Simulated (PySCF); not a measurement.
# MoO₂: structure of the singlet

Aim: relax MoO₂ as a singlet from a bent start, check by its vibrations whether the end is a minimum, and collect its spectrum and constants.

Program: PySCF 2.14.0. Level of theory: BP86, basis Mo def2-TZVP with ECP28, O def2-TZVP, scalar-relativistic core potentials, no spin–orbit coupling, density fitting. These are calculated values, not measurements.

## Step 1: The system as given

3 atoms, charge 0, spin multiplicity 1.

Bond lengths: Mo1–O2 1.780 Å, Mo1–O3 1.780 Å. Angles: O2–Mo1–O3 110.0°.

Z-matrix (Å, degrees; charge 0 multiplicity 1):
```
Mo
O  1 1.7800
O  1 1.7800 2 110.00
```

## Step 2: The SCF at the typed geometry

The steps below are one call of a driver around PySCF. For each, scf.py gives the equivalent set-up of the SCF; relaxations use the driver's own optimiser. The state is first sought with PBE. After this first run the driver tries any further starts and a stability analysis.

File scf.py:

```python
from pyscf import gto, scf, dft
mol = gto.M(atom='''
Mo     0.000000     0.000000     0.000000
O      1.458100     0.000000     1.021000
O     -1.458100     0.000000     1.021000''',
    basis={'Mo': 'def2-TZVP', 'O': 'def2-TZVP'},
    ecp={'Mo': 'def2-TZVP'},
    charge=0, spin=0)
mf = dft.RKS(mol, xc='PBE')
mf.grids.atom_grid = (50, 194)
aux = {'Mo': 'def2-universal-JKFIT', 'O': 'def2-universal-JKFIT'}
mf = mf.density_fit(auxbasis=aux)
mf.conv_tol = 1e-08
mf.diis_space = 10
mf.max_cycle = 60
mf.init_guess = 'minao'
mf.verbose = 4
mf.kernel()
```

Command:

```
> OMP_NUM_THREADS=2 python axn.py task.json out
```

Output, cut to the lines that bear on the results:

```text
[... the frontier levels of the middle cycles are left out ...]
init E= -212.268569389559
  HOMO = -0.410527519356774  LUMO = -0.409066504325973  gap/eV = 0.03976
cycle= 1 E= -218.105964011227  delta_E= -5.84  |g|= 1.54  |ddm|= 3.74
  HOMO = -0.0948390236217982  LUMO = -0.0195879643082725  gap/eV = 2.04769
cycle= 2 E= -204.492878023464  delta_E= 13.6  |g|= 6.38  |ddm|= 4.26
  HOMO = -0.119594379960134  LUMO = -0.0817857457584963  gap/eV = 1.02883
cycle= 3 E= -218.406252574077  delta_E= -13.9  |g|= 0.85  |ddm|= 3.79
cycle= 4 E= -218.412451810922  delta_E= -0.0062  |g|= 0.925  |ddm|=  1.9
cycle= 5 E= -218.573748073532  delta_E= -0.161  |g|= 0.346  |ddm|= 0.967
cycle= 6 E= -218.584817602214  delta_E= -0.0111  |g|= 0.264  |ddm|= 0.124
cycle= 7 E= -218.593439131156  delta_E= -0.00862  |g|= 0.154  |ddm|= 0.0793
cycle= 8 E= -218.597089325372  delta_E= -0.00365  |g|= 0.0594  |ddm|= 0.117
cycle= 9 E= -218.597803580603  delta_E= -0.000714  |g|= 0.0206  |ddm|= 0.18
cycle= 10 E= -218.597975349087  delta_E= -0.000172  |g|= 0.00445  |ddm|= 0.0786
cycle= 11 E= -218.597979435107  delta_E= -4.09e-06  |g|= 0.00057  |ddm|= 0.00376
cycle= 12 E= -218.59797951614  delta_E= -8.1e-08  |g|= 6e-05  |ddm|= 0.00133
cycle= 13 E= -218.597978926575  delta_E= 5.9e-07  |g|= 0.000771  |ddm|= 0.00588
cycle= 14 E= -218.597979517912  delta_E= -5.91e-07  |g|= 1.58e-05  |ddm|= 0.0057
cycle= 15 E= -218.59797951799  delta_E= -7.88e-11  |g|= 2.54e-06  |ddm|= 3.98e-05
Extra cycle  E= -218.597979517905  delta_E= 8.58e-11  |g|= 1.92e-05  |ddm|= 3.66e-05
converged SCF energy = -218.597979517905
```

This step, with its further starts and checks, took 17 s on 2 threads of Arm Neoverse V1, shared host.

Energies from each starting density:

| start | energy (Eh) |
| --- | --- |
| the minimal-basis guess | -218.597980 |
| a thermally smeared density | -218.597980 |
| a smeared PBE density | -218.597980 |

No lower closed-shell solution turned up from the other starts or in the test of internal stability.

## Step 3: Bent start, singlet: relaxation

The program finds C2v symmetry in the start, which this walk keeps. The walk stops when the largest gradient is under 0.0003 Eh/bohr and the energy has settled too.

scf.py: that of step 2 with these lines changed.

```diff
@@ -3,3 +3,3 @@
-Mo     0.000000     0.000000     0.000000
-O      1.458100     0.000000     1.021000
-O     -1.458100     0.000000     1.021000''',
+Mo     0.000000     0.000000    -0.251446
+O      1.458100     0.000000     0.769554
+O     -1.458100     0.000000     0.769554''',
@@ -9 +9 @@
-mf = dft.RKS(mol, xc='PBE')
+mf = dft.RKS(mol, xc='B88,P86')
@@ -16 +15,0 @@
-mf.init_guess = 'minao'
```

The optimiser's trace:

| step | energy (Eh) | change (kJ/mol) | largest symmetric gradient (Eh/bohr) |
| --- | --- | --- | --- |
| 0 | -218.818215 | 0.00 | 0.07579 |
| 1 | -218.832899 | -38.55 | 0.03055 |
| 2 | -218.834300 | -42.23 | 0.00903 |
| 3 | -218.834388 | -42.46 | 0.00044 |
| 4 | -218.834389 | -42.47 | 0.00003 |

The walk took 11 s.

Positions (Å) and forces (eV/Å) along the way:

```
step 0
Mo   0.000   0.000  -0.251   0.000  -0.001   3.897
O    1.458   0.000   0.770  -3.330   0.001  -1.949
O   -1.458   0.000   0.770   3.330   0.001  -1.949
step 1
Mo   0.000   0.000  -0.223   0.003   0.000  -1.571
O    1.359   0.000   0.755   0.261   0.000   0.784
O   -1.359   0.000   0.755  -0.264   0.000   0.787
step 2
Mo   0.000   0.000  -0.273   0.000   0.000   0.464
O    1.319   0.000   0.781  -0.109   0.000  -0.232
O   -1.319   0.000   0.781   0.109   0.000  -0.232
step 3
Mo   0.000   0.000  -0.263   0.000   0.000  -0.023
O    1.326   0.000   0.775  -0.001   0.000   0.011
O   -1.326   0.000   0.775   0.001   0.000   0.011
step 4
Mo   0.000   0.000  -0.264   0.001   0.000  -0.001
O    1.325   0.000   0.776   0.001   0.000   0.000
O   -1.325   0.000   0.776  -0.001   0.000   0.001
```

After 4 steps and 42.5 kJ/mol it ends at C2v: Mo–O 1.684 Å (×2); O–Mo–O 103.8°.

## Step 4: Vibrations and properties at this point

On the finer grid the gradient is checked again; gradients at displacements of ±0.02 bohr then give force constants and infrared intensities.

scf.py: that of step 3 with these lines changed.

```diff
@@ -3,3 +3,3 @@
-Mo     0.000000     0.000000    -0.251446
-O      1.458100     0.000000     0.769554
-O     -1.458100     0.000000     0.769554''',
+Mo     0.000000     0.000000    -0.255641
+O      1.325584     0.000000     0.783396
+O     -1.325584     0.000000     0.783396''',
@@ -10 +10 @@
-mf.grids.atom_grid = (50, 194)
+mf.grids.atom_grid = (75, 302)
@@ -13 +13 @@
-mf.conv_tol = 1e-08
+mf.conv_tol = 1e-10
```

The driver hands on the density of the step before, so the log starts near convergence.

SCF at the final geometry:

```text
init E= -218.834396630747
  HOMO = -0.188708588998243  LUMO = -0.178841054221143  gap/eV = 0.26851
cycle= 1 E= -218.834396629847  delta_E= 9.01e-10  |g|= 4.99e-05  |ddm|= 0.000162
  HOMO = -0.188708552498374  LUMO = -0.178840947572098  gap/eV = 0.26851
cycle= 2 E= -218.834396568243  delta_E= 6.16e-08  |g|= 0.000276  |ddm|= 0.00084
  HOMO = -0.18870848142528  LUMO = -0.178840913408229  gap/eV = 0.26851
cycle= 3 E= -218.834396630718  delta_E= -6.25e-08  |g|= 1.13e-05  |ddm|= 0.000666
  HOMO = -0.18870854372566  LUMO = -0.178840987651406  gap/eV = 0.26851
cycle= 4 E= -218.834396630781  delta_E= -6.25e-11  |g|= 4.7e-07  |ddm|= 3.95e-05
  HOMO = -0.188708627510054  LUMO = -0.178841097284791  gap/eV = 0.26851
Extra cycle  E= -218.834396630779  delta_E= 1.19e-12  |g|= 1.59e-06  |ddm|= 4.74e-06
converged SCF energy = -218.834396630779
```

The whole step took 24 s.

Geometry: C2v; Mo–O 1.684 Å (×2); O–Mo–O 103.8°.

Modes, for the most abundant isotopes:

| symmetry | ω (cm⁻¹) | IR (km/mol) | μ (u) | type |
| --- | --- | --- | --- | --- |
| a1 | 372 | 2.3 | 17.81 | bend |
| b2 | 971 | 166 | 18.62 | stretch |
| a1 | 1024 | 104 | 17.85 | stretch |

No imaginary mode, so this is a minimum.

Properties at this point:

* Dipole moment: 3.49 D
* Highest occupied level: -5.14 eV
* Lowest empty level: -4.87 eV
* Rotational constants: 0.6476, 0.2999, 0.205 cm⁻¹
* Zero-point energy: 14.2 kJ/mol
* Principal polarisabilities: 56.6, 70.3, 71.4 bohr³
* Atomisation energy without zero-point energy: 1247 kJ/mol
* Principal traceless quadrupole moments about the centre of mass: -2.41, -1.55, 3.97 D Å
* Entropy at 298.15 K and 1 bar: 266.2 J/(mol K)
* Heat capacity Cp at 298.15 K: 42.8 J/(mol K)
* Enthalpy at 298.15 K above 0 K: 11.00 kJ/mol
* Rotational symmetry number: 2

Populations by atom (charges in e):

```json
{"atom": "Mo1", "Mulliken": "0.91", "Löwdin": "0.41", "polar tensor": "1.19", "Mayer order to Mo1": "–"}
{"atom": "O2,3", "Mulliken": "-0.45", "Löwdin": "-0.21", "polar tensor": "-0.59", "Mayer order to Mo1": "2.21"}
```

Mulliken populations on Mo1 (outside its core potential): s 2.89, p 6.14, d 4.01, f 0.05.

## Step 5: The broken-symmetry singlet

A stability analysis found the closed shell of the lowest minimum unstable towards spin polarisation, so the unrestricted solution is followed.

The program finds C2v symmetry in the start, which may break. Threshold on the gradient: 0.0003 Eh/bohr, with a further test on the energy change.

scf.py: that of step 4 with these lines changed.

```diff
@@ -3,3 +3,3 @@
-Mo     0.000000     0.000000    -0.255641
-O      1.325584     0.000000     0.783396
-O     -1.325584     0.000000     0.783396''',
+Mo     0.000000     0.000000    -0.255888
+O      1.325584     0.000000     0.783150
+O     -1.325584     0.000000     0.783150''',
@@ -9,2 +9,2 @@
-mf = dft.RKS(mol, xc='B88,P86')
-mf.grids.atom_grid = (75, 302)
+mf = dft.UKS(mol, xc='B88,P86')
+mf.grids.atom_grid = (50, 194)
@@ -13 +13 @@
-mf.conv_tol = 1e-10
+mf.conv_tol = 1e-08
```

The optimiser's trace:

| step | energy (Eh) | change (kJ/mol) | largest gradient (Eh/bohr) |
| --- | --- | --- | --- |
| 0 | -218.844170 | 0.00 | 0.01242 |
| 1 | -218.845588 | -3.72 | 0.00217 |
| 2 | -218.845647 | -3.88 | 0.00029 |
| 3 | -218.845647 | -3.88 | 0.00009 |

The walk took 8.7 s.

Positions (Å) and forces (eV/Å) along the way:

```
step 0
Mo   0.000   0.000  -0.256   0.001   0.000   0.109
O    1.326   0.000   0.783   0.638   0.000  -0.055
O   -1.326   0.000   0.783  -0.639   0.000  -0.054
step 1
Mo   0.000   0.000  -0.225  -0.001   0.000   0.112
O    1.374   0.000   0.768   0.075   0.000  -0.056
O   -1.374   0.000   0.768  -0.075   0.000  -0.056
step 2
Mo   0.000   0.000  -0.216   0.001   0.000  -0.012
O    1.385   0.000   0.763   0.014   0.000   0.006
O   -1.385   0.000   0.763  -0.015   0.000   0.006
step 3
Mo   0.000   0.000  -0.216   0.001   0.000   0.004
O    1.386   0.000   0.763  -0.003   0.000  -0.003
O   -1.386   0.000   0.763   0.002   0.000  -0.002
```

It settles in C2v symmetry, 3.9 kJ/mol below the start, after 3 steps: Mo–O 1.697 Å (×2); O–Mo–O 109.5°.

## Step 6: Hessian and properties

The same treatment as at the point before.

scf.py: that of step 5 with these lines changed.

```diff
@@ -3,3 +3,3 @@
-Mo     0.000000     0.000000    -0.255888
-O      1.325584     0.000000     0.783150
-O     -1.325584     0.000000     0.783150''',
+Mo     0.000000     0.000000    -0.241132
+O      1.385512     0.000000     0.737990
+O     -1.385514    -0.000000     0.737988''',
@@ -10 +10 @@
-mf.grids.atom_grid = (50, 194)
+mf.grids.atom_grid = (75, 302)
@@ -13 +13 @@
-mf.conv_tol = 1e-08
+mf.conv_tol = 1e-10
```

Log of the central SCF (cycles and frontier levels):

```text
init E= -218.845708107836
[... the frontier-level lines of each cycle are left out ...]
cycle= 1 E= -218.845708107663  delta_E= 1.73e-10  |g|= 2.19e-05  |ddm|= 1.08e-05
cycle= 2 E= -218.845708102044  delta_E= 5.62e-09  |g|= 0.000125  |ddm|= 6.23e-05
cycle= 3 E= -218.845708107841  delta_E= -5.8e-09  |g|= 3.62e-07  |ddm|= 5.32e-05
cycle= 4 E= -218.845708107841  delta_E= 1.71e-13  |g|= 2.26e-07  |ddm|= 4.68e-07
Extra cycle  E= -218.845708107841  delta_E= -3.98e-13  |g|= 1.23e-06  |ddm|= 7.52e-07
converged SCF energy = -218.845708107841  <S^2> = 0.90681028  2S+1 = 2.1511023
```

The whole step took 31 s on 2 threads of Arm Neoverse V1, shared host.

Geometry: C2v; Mo–O 1.697 Å (×2); O–Mo–O 109.5°.

Harmonic modes (main isotopes):

| ω (cm⁻¹) | IR (km/mol) | μ (u) | type |
| --- | --- | --- | --- |
| 313 | 0.5 | 17.96 | bend |
| 948 | 183 | 18.81 | stretch |
| 996 | 82.4 | 17.71 | stretch |

No imaginary mode, so this is a minimum.

Here the density breaks the symmetry of the frame, and no labels are given.

Constants and moments:

```
Dipole moment                                                   : 3.70 D
Highest occupied level                                          : -5.46 eV
Lowest empty level                                              : -4.34 eV
Rotational constants                                            : 0.7293, 0.2745, 0.1994 cm⁻¹
Zero-point energy                                               : 13.5 kJ/mol
Principal polarisabilities                                      : 52.9, 54.9, 57.3 bohr³
Atomisation energy without zero-point energy                    : 1276 kJ/mol
Principal traceless quadrupole moments about the centre of mass : -4.69, 0.89, 3.80 D Å
Entropy at 298.15 K and 1 bar                                   : 267.4 J/(mol K)
Heat capacity Cp at 298.15 K                                    : 43.6 J/(mol K)
Enthalpy at 298.15 K above 0 K                                  : 11.19 kJ/mol
Rotational symmetry number                                      : 2
Spin squared ⟨S²⟩                                               : 0.907
```

Charges (e) and bond orders:

```tsv
atom	Mulliken	Löwdin	polar tensor	spin (Mulliken)	Mayer order to Mo1
Mo1	0.99	0.48	1.24	0.00	–
O2,3	-0.49	-0.24	-0.62	0.00	2.11
```

Outer orbital energies (eV). α occupied: -22.92, -10.44, -10.30, -9.72, -9.21, -9.04, -7.79, -5.46; empty: -4.34, -4.18, -3.22, -1.70. β occupied: -22.92, -10.44, -10.30, -9.72, -9.21, -9.04, -7.79, -5.46; empty: -4.34, -4.18, -3.22, -1.70.

Mulliken populations on Mo1 (outside its core potential): s 2.60, p 6.22, d 4.14, f 0.05.

## Step 7: All stationary points

| spin | group | bonds | imaginary modes (cm⁻¹) | ΔE (kJ/mol) | with zero-point energy |
| --- | --- | --- | --- | --- | --- |
| broken-symmetry (Ms = 0) | C2v (density of lower symmetry) | Mo–O 1.697 Å (×2) | none | 0.0 | 0.0 |
| singlet | C2v | Mo–O 1.684 Å (×2) | none | 29.7 | 30.4 |

## Step 8: Outcome

| quantity | value |
| --- | --- |
| minimum | broken-symmetry (Ms = 0), C2v |
| geometry | Mo–O 1.697 Å (×2); O–Mo–O 109.5° |
| wavenumbers (cm⁻¹) | 313, 948, 996 |
| dipole moment | 3.70 D |
| highest occupied, lowest empty level (either spin) | -5.46, -4.34 eV |
| polar-tensor charge of Mo1 | +1.24 e |
| zero-point energy | 13.5 kJ/mol |
| entropy at 298.15 K | 267.4 J/(mol K) |
| atomisation energy (no zero-point energy) | 1276 kJ/mol |
| ⟨S²⟩ | 0.907 |

**Reading.** The bent start keeps its C2v symmetry and ends in a minimum. The determinant is spin-contaminated (⟨S²⟩ = 0.91 against 0.00), so it is no pure spin state. The strongest infrared band lies at 948 cm⁻¹ (stretch). Other starts or spin states, not run here, may lie lower. The determinant is spin-contaminated (⟨S²⟩ = 0.91, pure value 0.00). The SCF density has lower symmetry than the nuclear frame.

The search up to here took 96 s.
